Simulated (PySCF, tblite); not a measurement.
# C6H5ClF6P−, a complex of two parts: infrared bands, NMR shifts, interaction energy and core binding energies, part 3 of 3

tblite 0.8.0 and PySCF 2.14.0. Atoms count from 0, parts from 1.

### Step 7. Counterpoise and decomposition: PBE-D3(BJ)/def2-SVP

What the job is given:

```
{"job": {"kind": "inter", "xc": "PBE", "basis": "def2-SVP", "disp": "d3bj"}, "charge": -1, "multiplicity": 1, "parts": [{"atoms": "0-11", "charge": 0, "multiplicity": 1}, {"atoms": "12-18", "charge": -1, "multiplicity": 1}]}
Cl     2.645152    -1.494328    -0.214074
C      1.133271    -0.655542    -0.030982
C     -0.033068    -1.382163     0.131908
C     -1.230456    -0.701748     0.277667
C     -1.255869     0.683081     0.258469
C     -0.079026     1.393497     0.094386
C      1.127225     0.727423    -0.053520
H     -0.002584    -2.461223     0.145139
H     -2.152354    -1.243862     0.407558
H     -2.198683     1.191330     0.375576
H     -0.090265     2.474016     0.080608
H      2.050303     1.272887    -0.184176
F     -6.065478     0.991361     2.019880
P     -5.340239    -0.064683     1.021480
F     -4.063835    -0.146518     2.033595
F     -6.600472     0.019319     0.001136
F     -4.597133    -1.118172     0.020660
F     -6.042470    -1.303853     1.802682
F     -4.621748     1.173831     0.237357
```

Level: PBE-D3(BJ)/def2-SVP interaction energy, counterpoise and uncorrected, gas phase.

Output:

```text
part 1, own basis, geometry of the cluster
coarse grid: 11240 points
cycle   1  E = -690.8786051534  dE =  8.977e-01  |g| = 4.454e-01  |ddm| = 4.886e+00
cycle   2  E = -690.8085978328  dE =  7.001e-02  |g| = 6.746e-01  |ddm| = 1.346e+00
cycle   3  E = -690.9288016435  dE = -1.202e-01  |g| = 1.595e-01  |ddm| = 9.579e-01
cycle   4  E = -690.9360887081  dE = -7.287e-03  |g| = 5.489e-02  |ddm| = 2.678e-01
cycle   5  E = -690.9368654172  dE = -7.767e-04  |g| = 1.706e-02  |ddm| = 9.559e-02
cycle   6  E = -690.9369435750  dE = -7.816e-05  |g| = 3.650e-03  |ddm| = 2.984e-02
cycle   7  E = -690.9369463206  dE = -2.746e-06  |g| = 1.700e-03  |ddm| = 6.104e-03
final grid: 105856 points
cycle   8  E = -691.0449377457  dE = -1.841e-05  |g| = 1.203e-02  |ddm| = 4.888e-02
cycle   9  E = -691.0448754165  dE =  6.233e-05  |g| = 1.921e-02  |ddm| = 4.201e-02
cycle  10  E = -691.0449779605  dE = -1.025e-04  |g| = 1.933e-03  |ddm| = 2.813e-02
cycle  11  E = -691.0449789574  dE = -9.970e-07  |g| = 4.300e-04  |ddm| = 3.083e-03
cycle  12  E = -691.0449789994  dE = -4.195e-08  |g| = 1.315e-04  |ddm| = 6.077e-04
cycle  13  E = -691.0449790039  dE = -4.526e-09  |g| = 3.745e-05  |ddm| = 2.281e-04
cycle  14  E = -691.0449790042  dE = -3.211e-10  |g| = 2.027e-05  |ddm| = 6.657e-05
converged SCF energy = -691.0449790042

part 2, own basis, geometry of the cluster
coarse grid: 8144 points
cycle   1  E = -938.9510626131  dE =  1.069e+00  |g| = 1.320e+00  |ddm| = 3.003e+00
cycle   2  E = -938.4835471806  dE =  4.675e-01  |g| = 2.172e+00  |ddm| = 2.553e+00
cycle   3  E = -939.2249667685  dE = -7.414e-01  |g| = 8.015e-02  |ddm| = 1.688e+00
cycle   4  E = -939.2261555407  dE = -1.189e-03  |g| = 2.662e-02  |ddm| = 1.103e-01
cycle   5  E = -939.2262787211  dE = -1.232e-04  |g| = 5.141e-03  |ddm| = 2.647e-02
cycle   6  E = -939.2262824991  dE = -3.778e-06  |g| = 1.868e-03  |ddm| = 4.424e-03
final grid: 81552 points
cycle   7  E = -939.3712173131  dE = -2.248e-05  |g| = 5.361e-03  |ddm| = 1.964e-02
cycle   8  E = -939.3712108227  dE =  6.490e-06  |g| = 8.371e-03  |ddm| = 8.526e-03
cycle   9  E = -939.3712215296  dE = -1.071e-05  |g| = 7.108e-04  |ddm| = 5.658e-03
cycle  10  E = -939.3712216105  dE = -8.097e-08  |g| = 1.412e-04  |ddm| = 5.826e-04
cycle  11  E = -939.3712216135  dE = -2.955e-09  |g| = 4.074e-05  |ddm| = 1.345e-04
cycle  12  E = -939.3712216138  dE = -2.785e-10  |g| = 9.649e-06  |ddm| = 3.431e-05
converged SCF energy = -939.3712216138

part 1, own basis, relaxed alone
coarse grid: 11240 points
cycle   1  E = -690.8782393445  dE =  9.035e-01  |g| = 4.467e-01  |ddm| = 4.894e+00
cycle   2  E = -690.8065447564  dE =  7.169e-02  |g| = 6.797e-01  |ddm| = 1.354e+00
cycle   3  E = -690.9287697186  dE = -1.222e-01  |g| = 1.598e-01  |ddm| = 9.664e-01
cycle   4  E = -690.9360752136  dE = -7.305e-03  |g| = 5.524e-02  |ddm| = 2.691e-01
cycle   5  E = -690.9368624443  dE = -7.872e-04  |g| = 1.705e-02  |ddm| = 9.613e-02
cycle   6  E = -690.9369402328  dE = -7.779e-05  |g| = 3.774e-03  |ddm| = 2.989e-02
cycle   7  E = -690.9369431636  dE = -2.931e-06  |g| = 1.744e-03  |ddm| = 6.203e-03
final grid: 105856 points
cycle   8  E = -691.0449980259  dE = -1.864e-05  |g| = 1.213e-02  |ddm| = 4.663e-02
cycle   9  E = -691.0449344497  dE =  6.358e-05  |g| = 1.937e-02  |ddm| = 4.225e-02
cycle  10  E = -691.0450390160  dE = -1.046e-04  |g| = 1.870e-03  |ddm| = 2.843e-02
cycle  11  E = -691.0450399679  dE = -9.519e-07  |g| = 4.365e-04  |ddm| = 3.110e-03
cycle  12  E = -691.0450400118  dE = -4.387e-08  |g| = 1.382e-04  |ddm| = 6.251e-04
cycle  13  E = -691.0450400165  dE = -4.712e-09  |g| = 4.064e-05  |ddm| = 2.053e-04
cycle  14  E = -691.0450400169  dE = -3.504e-10  |g| = 1.986e-05  |ddm| = 6.877e-05
converged SCF energy = -691.0450400169

part 2, own basis, relaxed alone
coarse grid: 8144 points
cycle   1  E = -938.9508306781  dE =  1.064e+00  |g| = 1.320e+00  |ddm| = 3.001e+00
cycle   2  E = -938.4807416827  dE =  4.701e-01  |g| = 2.176e+00  |ddm| = 2.555e+00
cycle   3  E = -939.2250867154  dE = -7.443e-01  |g| = 8.015e-02  |ddm| = 1.690e+00
cycle   4  E = -939.2262806347  dE = -1.194e-03  |g| = 2.623e-02  |ddm| = 1.105e-01
cycle   5  E = -939.2264046507  dE = -1.240e-04  |g| = 1.766e-03  |ddm| = 2.607e-02
cycle   6  E = -939.2264052485  dE = -5.978e-07  |g| = 4.288e-04  |ddm| = 1.687e-03
final grid: 81552 points
cycle   7  E = -939.3714475851  dE = -2.441e-05  |g| = 3.411e-03  |ddm| = 1.815e-02
cycle   8  E = -939.3714465129  dE =  1.072e-06  |g| = 4.321e-03  |ddm| = 4.442e-03
cycle   9  E = -939.3714491779  dE = -2.665e-06  |g| = 6.581e-04  |ddm| = 2.872e-03
cycle  10  E = -939.3714492562  dE = -7.825e-08  |g| = 9.201e-05  |ddm| = 6.409e-04
cycle  11  E = -939.3714492570  dE = -7.958e-10  |g| = 5.512e-05  |ddm| = 9.261e-05
cycle  12  E = -939.3714492575  dE = -4.945e-10  |g| = 3.227e-06  |ddm| = 4.107e-05
converged SCF energy = -939.3714492575

cluster
final grid: 187408 points
cycle   1  E = -1630.4282690251  dE = -8.099e-03  |g| = 1.399e-01  |ddm| = 1.309e+00
cycle   2  E = -1630.3928599703  dE =  3.541e-02  |g| = 3.657e-01  |ddm| = 7.373e-01
cycle   3  E = -1630.4351560907  dE = -4.230e-02  |g| = 3.247e-02  |ddm| = 4.634e-01
cycle   4  E = -1630.4354133223  dE = -2.572e-04  |g| = 1.233e-02  |ddm| = 6.138e-02
cycle   5  E = -1630.4354503903  dE = -3.707e-05  |g| = 3.436e-03  |ddm| = 1.789e-02
cycle   6  E = -1630.4354524577  dE = -2.067e-06  |g| = 1.857e-03  |ddm| = 5.963e-03
cycle   7  E = -1630.4354534650  dE = -1.007e-06  |g| = 4.710e-04  |ddm| = 2.777e-03
cycle   8  E = -1630.4354535255  dE = -6.055e-08  |g| = 1.143e-04  |ddm| = 7.465e-04
cycle   9  E = -1630.4354535287  dE = -3.135e-09  |g| = 2.822e-05  |ddm| = 1.528e-04
cycle  10  E = -1630.4354535289  dE = -1.996e-10  |g| = 5.515e-06  |ddm| = 3.898e-05
converged SCF energy = -1630.4354535289

part 1 in the basis of the cluster
final grid: 187408 points
cycle   1  E = -691.0450984884  dE = -1.264e-04  |g| = 3.138e-04  |ddm| = 5.200e-02
cycle   2  E = -691.0450984859  dE =  2.490e-09  |g| = 3.837e-04  |ddm| = 1.217e-03
cycle   3  E = -691.0450985211  dE = -3.521e-08  |g| = 1.486e-04  |ddm| = 6.167e-04
cycle   4  E = -691.0450985265  dE = -5.379e-09  |g| = 7.928e-05  |ddm| = 2.925e-04
cycle   5  E = -691.0450985283  dE = -1.778e-09  |g| = 1.905e-05  |ddm| = 1.178e-04
cycle   6  E = -691.0450985284  dE = -9.140e-11  |g| = 4.680e-06  |ddm| = 3.133e-05
converged SCF energy = -691.0450985284

part 2 in the basis of the cluster
final grid: 187408 points
cycle   1  E = -939.3796471851  dE = -8.425e-03  |g| = 2.780e-02  |ddm| = 8.834e-01
cycle   2  E = -939.3795466988  dE =  1.005e-04  |g| = 3.837e-02  |ddm| = 5.275e-02
cycle   3  E = -939.3797659975  dE = -2.193e-04  |g| = 5.985e-03  |ddm| = 3.040e-02
cycle   4  E = -939.3797720863  dE = -6.089e-06  |g| = 9.810e-04  |ddm| = 5.392e-03
cycle   5  E = -939.3797721792  dE = -9.287e-08  |g| = 5.380e-04  |ddm| = 8.562e-04
cycle   6  E = -939.3797722278  dE = -4.863e-08  |g| = 6.888e-05  |ddm| = 4.761e-04
cycle   7  E = -939.3797722283  dE = -4.993e-10  |g| = 3.997e-05  |ddm| = 7.109e-05
cycle   8  E = -939.3797722285  dE = -2.565e-10  |g| = 3.410e-06  |ddm| = 3.091e-05
converged SCF energy = -939.3797722285

Interaction energy (kcal/mol)
  counterpoise       -8.269
  uncorrected       -13.713
  dispersion part    -1.628
  deformation         0.182
  binding            -8.087

Decomposition of the uncorrected value (kcal/mol)
  electrostatic      -4.486
  Pauli               1.992
  orbital            -9.591
  dispersion         -1.628

Charge of each part in the cluster: -0.020 -0.980
```

Wall time 52 s (1 thread of AMD EPYC 9R14, shared host); peak memory 0.72 GiB.

In short: -8.27 kcal/mol with counterpoise, basis-set superposition error 5.44.

### Step 8. Interaction energy: B3LYP-D3(BJ)/6-31G

The job, as its differences from that of step 7:

```diff
@@ -1,2 +1,2 @@
-{"job": {"kind": "inter", "xc": "PBE", "basis": "def2-SVP", "disp": "d3bj"}, "charge": -1, "multiplicity": 1, "parts": [{"atoms": "0-11", "charge": 0, "multiplicity": 1}, {"atoms": "12-18", "charge": -1, "multiplicity": 1}]}
+{"job": {"kind": "inter", "xc": "B3LYP", "basis": "6-31G", "disp": "d3bj"}, "charge": -1, "multiplicity": 1, "parts": [{"atoms": "0-11", "charge": 0, "multiplicity": 1}, {"atoms": "12-18", "charge": -1, "multiplicity": 1}]}
 Cl     2.645152    -1.494328    -0.214074
```

With the program's defaults for keys left out, this is: B3LYP-D3(BJ)/6-31G interaction energy, counterpoise and uncorrected, gas phase.

Output:

```text
part 1, own basis, geometry of the cluster
coarse grid: 11240 points
cycle   1  E = -691.7960101717  dE =  1.240e+00  |g| = 3.608e-01  |ddm| = 3.691e+00
cycle   2  E = -691.7795085598  dE =  1.650e-02  |g| = 4.449e-01  |ddm| = 1.075e+00
cycle   3  E = -691.8312448323  dE = -5.174e-02  |g| = 1.021e-01  |ddm| = 5.968e-01
cycle   4  E = -691.8343302405  dE = -3.085e-03  |g| = 2.344e-02  |ddm| = 1.622e-01
cycle   5  E = -691.8344684118  dE = -1.382e-04  |g| = 1.006e-02  |ddm| = 4.644e-02
cycle   6  E = -691.8344958944  dE = -2.748e-05  |g| = 1.007e-03  |ddm| = 1.203e-02
cycle   7  E = -691.8344961327  dE = -2.383e-07  |g| = 5.930e-04  |ddm| = 3.383e-03
final grid: 105856 points
cycle   8  E = -691.7700395741  dE = -9.712e-06  |g| = 5.802e-03  |ddm| = 2.071e-02
cycle   9  E = -691.7700358283  dE =  3.746e-06  |g| = 6.742e-03  |ddm| = 1.724e-02
cycle  10  E = -691.7700494625  dE = -1.363e-05  |g| = 3.999e-04  |ddm| = 1.049e-02
cycle  11  E = -691.7700495054  dE = -4.283e-08  |g| = 9.954e-05  |ddm| = 6.406e-04
cycle  12  E = -691.7700495075  dE = -2.082e-09  |g| = 5.110e-05  |ddm| = 1.829e-04
cycle  13  E = -691.7700495082  dE = -7.758e-10  |g| = 1.256e-05  |ddm| = 8.443e-05
converged SCF energy = -691.7700495082

part 2, own basis, geometry of the cluster
coarse grid: 8144 points
cycle   1  E = -940.0399918671  dE =  1.410e+00  |g| = 1.354e+00  |ddm| = 2.722e+00
cycle   2  E = -939.8635065444  dE =  1.765e-01  |g| = 1.766e+00  |ddm| = 2.635e+00
cycle   3  E = -940.3779635992  dE = -5.145e-01  |g| = 2.444e-02  |ddm| = 1.413e+00
cycle   4  E = -940.3780960554  dE = -1.325e-04  |g| = 1.038e-02  |ddm| = 4.849e-02
cycle   5  E = -940.3781149430  dE = -1.889e-05  |g| = 4.607e-03  |ddm| = 1.262e-02
cycle   6  E = -940.3781182598  dE = -3.317e-06  |g| = 2.304e-04  |ddm| = 3.236e-03
final grid: 81552 points
cycle   7  E = -940.3810993334  dE = -5.166e-06  |g| = 5.541e-03  |ddm| = 1.022e-02
cycle   8  E = -940.3810967698  dE =  2.564e-06  |g| = 6.884e-03  |ddm| = 8.166e-03
cycle   9  E = -940.3811040973  dE = -7.328e-06  |g| = 1.602e-04  |ddm| = 4.636e-03
cycle  10  E = -940.3811041004  dE = -3.042e-09  |g| = 8.335e-05  |ddm| = 1.583e-04
cycle  11  E = -940.3811041014  dE = -1.053e-09  |g| = 1.119e-05  |ddm| = 5.933e-05
cycle  12  E = -940.3811041015  dE = -2.410e-11  |g| = 3.103e-06  |ddm| = 1.532e-05
converged SCF energy = -940.3811041015

part 1, own basis, relaxed alone
coarse grid: 11240 points
cycle   1  E = -691.7954182228  dE =  1.247e+00  |g| = 3.616e-01  |ddm| = 3.695e+00
cycle   2  E = -691.7785770174  dE =  1.684e-02  |g| = 4.467e-01  |ddm| = 1.078e+00
cycle   3  E = -691.8307814053  dE = -5.220e-02  |g| = 1.021e-01  |ddm| = 5.990e-01
cycle   4  E = -691.8338618038  dE = -3.080e-03  |g| = 2.365e-02  |ddm| = 1.624e-01
cycle   5  E = -691.8340026082  dE = -1.408e-04  |g| = 1.010e-02  |ddm| = 4.697e-02
cycle   6  E = -691.8340303499  dE = -2.774e-05  |g| = 1.023e-03  |ddm| = 1.213e-02
cycle   7  E = -691.8340305967  dE = -2.468e-07  |g| = 5.959e-04  |ddm| = 3.406e-03
final grid: 105856 points
cycle   8  E = -691.7695732859  dE = -1.014e-05  |g| = 5.795e-03  |ddm| = 2.103e-02
cycle   9  E = -691.7695695796  dE =  3.706e-06  |g| = 6.724e-03  |ddm| = 1.715e-02
cycle  10  E = -691.7695831324  dE = -1.355e-05  |g| = 3.821e-04  |ddm| = 1.049e-02
cycle  11  E = -691.7695831716  dE = -3.926e-08  |g| = 9.721e-05  |ddm| = 6.234e-04
cycle  12  E = -691.7695831736  dE = -1.957e-09  |g| = 4.868e-05  |ddm| = 1.721e-04
cycle  13  E = -691.7695831743  dE = -7.010e-10  |g| = 1.205e-05  |ddm| = 8.082e-05
converged SCF energy = -691.7695831743

part 2, own basis, relaxed alone
coarse grid: 8144 points
cycle   1  E = -940.0403739726  dE =  1.404e+00  |g| = 1.355e+00  |ddm| = 2.720e+00
cycle   2  E = -939.8626087043  dE =  1.778e-01  |g| = 1.768e+00  |ddm| = 2.637e+00
cycle   3  E = -940.3787085049  dE = -5.161e-01  |g| = 2.372e-02  |ddm| = 1.416e+00
cycle   4  E = -940.3788436696  dE = -1.352e-04  |g| = 7.086e-03  |ddm| = 4.766e-02
cycle   5  E = -940.3788571433  dE = -1.347e-05  |g| = 3.151e-04  |ddm| = 1.143e-02
cycle   6  E = -940.3788571513  dE = -8.046e-09  |g| = 3.096e-04  |ddm| = 4.859e-04
final grid: 81552 points
cycle   7  E = -940.3818289335  dE = -5.290e-06  |g| = 5.438e-03  |ddm| = 9.985e-03
cycle   8  E = -940.3818264837  dE =  2.450e-06  |g| = 6.744e-03  |ddm| = 7.932e-03
cycle   9  E = -940.3818334983  dE = -7.015e-06  |g| = 1.567e-04  |ddm| = 4.524e-03
cycle  10  E = -940.3818335013  dE = -3.002e-09  |g| = 8.334e-05  |ddm| = 1.613e-04
cycle  11  E = -940.3818335023  dE = -1.050e-09  |g| = 1.229e-05  |ddm| = 6.057e-05
cycle  12  E = -940.3818335024  dE = -3.615e-11  |g| = 1.111e-06  |ddm| = 1.769e-05
converged SCF energy = -940.3818335024

cluster
final grid: 187408 points
cycle   1  E = -1632.1638382268  dE = -8.128e-03  |g| = 8.848e-02  |ddm| = 8.704e-01
cycle   2  E = -1632.1577544648  dE =  6.084e-03  |g| = 1.686e-01  |ddm| = 3.918e-01
cycle   3  E = -1632.1666345392  dE = -8.880e-03  |g| = 1.057e-02  |ddm| = 2.185e-01
cycle   4  E = -1632.1666646670  dE = -3.013e-05  |g| = 4.277e-03  |ddm| = 2.226e-02
cycle   5  E = -1632.1666693463  dE = -4.679e-06  |g| = 8.617e-04  |ddm| = 6.296e-03
cycle   6  E = -1632.1666695039  dE = -1.576e-07  |g| = 4.252e-04  |ddm| = 1.608e-03
cycle   7  E = -1632.1666695558  dE = -5.190e-08  |g| = 1.262e-04  |ddm| = 6.869e-04
cycle   8  E = -1632.1666695605  dE = -4.608e-09  |g| = 2.106e-05  |ddm| = 1.709e-04
cycle   9  E = -1632.1666695606  dE = -1.091e-10  |g| = 4.634e-06  |ddm| = 3.069e-05
converged SCF energy = -1632.1666695606

part 1 in the basis of the cluster
final grid: 187408 points
cycle   1  E = -691.7702781852  dE = -2.347e-04  |g| = 1.164e-03  |ddm| = 5.755e-02
cycle   2  E = -691.7702790213  dE = -8.361e-07  |g| = 5.459e-04  |ddm| = 3.168e-03
cycle   3  E = -691.7702790371  dE = -1.579e-08  |g| = 5.024e-04  |ddm| = 1.290e-03
cycle   4  E = -691.7702791091  dE = -7.201e-08  |g| = 1.294e-04  |ddm| = 7.058e-04
cycle   5  E = -691.7702791141  dE = -5.022e-09  |g| = 1.485e-05  |ddm| = 1.929e-04
cycle   6  E = -691.7702791142  dE = -5.457e-11  |g| = 2.693e-06  |ddm| = 2.135e-05
converged SCF energy = -691.7702791142

part 2 in the basis of the cluster
final grid: 187408 points
cycle   1  E = -940.3863309927  dE = -5.222e-03  |g| = 1.365e-02  |ddm| = 5.683e-01
cycle   2  E = -940.3863465910  dE = -1.560e-05  |g| = 1.418e-02  |ddm| = 2.909e-02
cycle   3  E = -940.3863759890  dE = -2.940e-05  |g| = 2.803e-03  |ddm| = 1.121e-02
cycle   4  E = -940.3863771734  dE = -1.184e-06  |g| = 9.266e-04  |ddm| = 2.613e-03
cycle   5  E = -940.3863772922  dE = -1.188e-07  |g| = 2.323e-04  |ddm| = 6.807e-04
cycle   6  E = -940.3863773031  dE = -1.081e-08  |g| = 3.352e-05  |ddm| = 2.528e-04
cycle   7  E = -940.3863773032  dE = -1.580e-10  |g| = 1.048e-05  |ddm| = 2.961e-05
converged SCF energy = -940.3863773032

Interaction energy (kcal/mol)
  counterpoise       -8.741
  uncorrected       -12.195
  dispersion part    -2.458
  deformation         0.167
  binding            -8.574

Decomposition of the uncorrected value (kcal/mol)
  electrostatic      -5.134
  Pauli               2.274
  orbital            -6.877
  dispersion         -2.458

Charge of each part in the cluster: -0.016 -0.984
```

Run time: 32 s. Hardware: 1 thread of AMD EPYC 9R14, shared host; peak memory 0.87 GiB.

In short: -8.74 kcal/mol with counterpoise, basis-set superposition error 3.45.

### Step 9. Comparing the runs

Energies in kcal/mol, with wall time:

```
                 run  counterpoise  BSSE  electrostatic  Pauli  orbital  dispersion  time
PBE0-D3(BJ)/def2-SVP         -8.33  4.17          -4.79   1.81    -7.92       -1.61  42 s
 PBE-D3(BJ)/def2-SVP         -8.27  5.44          -4.49   1.99    -9.59       -1.63  52 s
  B3LYP-D3(BJ)/6-31G         -8.74  3.45          -5.13   2.27    -6.88       -2.46  32 s
```

### Step 10. Outcome

What follows sums up all 3 parts.

| quantity | value |
| --- | --- |
| binding energy (GFN2-xTB) | -6.62 kcal/mol (rough: tight binding is poor for bare ions) |
| strongest single infrared mode (GFN2-xTB) | 748 cm⁻¹ |
| ¹³C shifts against TMS (PBE0/aug-pcSseg-1) | 144.0, 142.7, 140.0, 135.3, 134.5, 131.7 ppm |
| ¹H shifts against TMS (PBE0/aug-pcSseg-1) | 8.70, 8.64, 7.55, 7.43, 7.25 ppm |
| ¹⁹F shifts against CFCl3 (PBE0/aug-pcSseg-1) | -81.0, -82.6, -82.7, -86.1, -86.3, -86.5 ppm |
| ³¹P shifts against PH3 (PBE0/aug-pcSseg-1) | 179.0 ppm |
| shieldings of Cl (PBE0/aug-pcSseg-1) | Cl0 734.7 ppm |
| largest proton shift on binding | H9, +1.23 ppm |
| interaction energy, counterpoise (PBE0-D3(BJ)/def2-SVP) | -8.33 kcal/mol |
| superposition error | 4.17 kcal/mol |
| binding energy (with deformation) | -8.21 kcal/mol |
| ΔG of binding, 298 K, 1 atm (xTB thermal terms) | +1.0 kcal/mol |
| C1s binding energies, SCAN/aug-pcX-2 (standing for 3 of 6 atoms) | C5 287.72, C3 287.40, C4 287.25 eV |
| F1s binding energies, SCAN/aug-pcX-2 (standing for 1 of 6 atoms) | F18 687.82 eV |
| range of the interaction energy over the runs of this table | -8.74 to -8.27 kcal/mol |

At its xTB geometry the search ends with the contact H9···F18 (weak hydrogen bond, 2.43 Å); 4 starts can't prove it the lowest minimum. No mode is imaginary at GFN2-xTB; the softest lies at 8 cm⁻¹. At PBE0/aug-pcSseg-1: The largest span, 457 ppm, is at Cl0, where the paramagnetic term is -420 ppm. NICS(1)zz of -27 ppm above the planar ring from C1 marks a diatropic (aromatic) ring current. On binding (GIAO PBE0/aug-pcSseg-1 NMR shielding, non-relativistic, gas phase), H9 moves most among the protons, 1.23 ppm downfield. With harmonic xTB thermal terms the free energy of binding in the gas phase is about +1.0 kcal/mol; soft modes make that rough. The geometry is that of tight binding, not a minimum at this level, so the binding values are rough. The C1s levels kept as sound span 0.46 eV, from C4 (carbon bonded to 2 C, H) up to C5 (carbon bonded to 2 C, H). Only 3 of the 6 C atoms are covered by sound results. The interaction energy runs from -8.74 (B3LYP-D3(BJ)/6-31G) to -8.27 kcal/mol (PBE-D3(BJ)/def2-SVP).
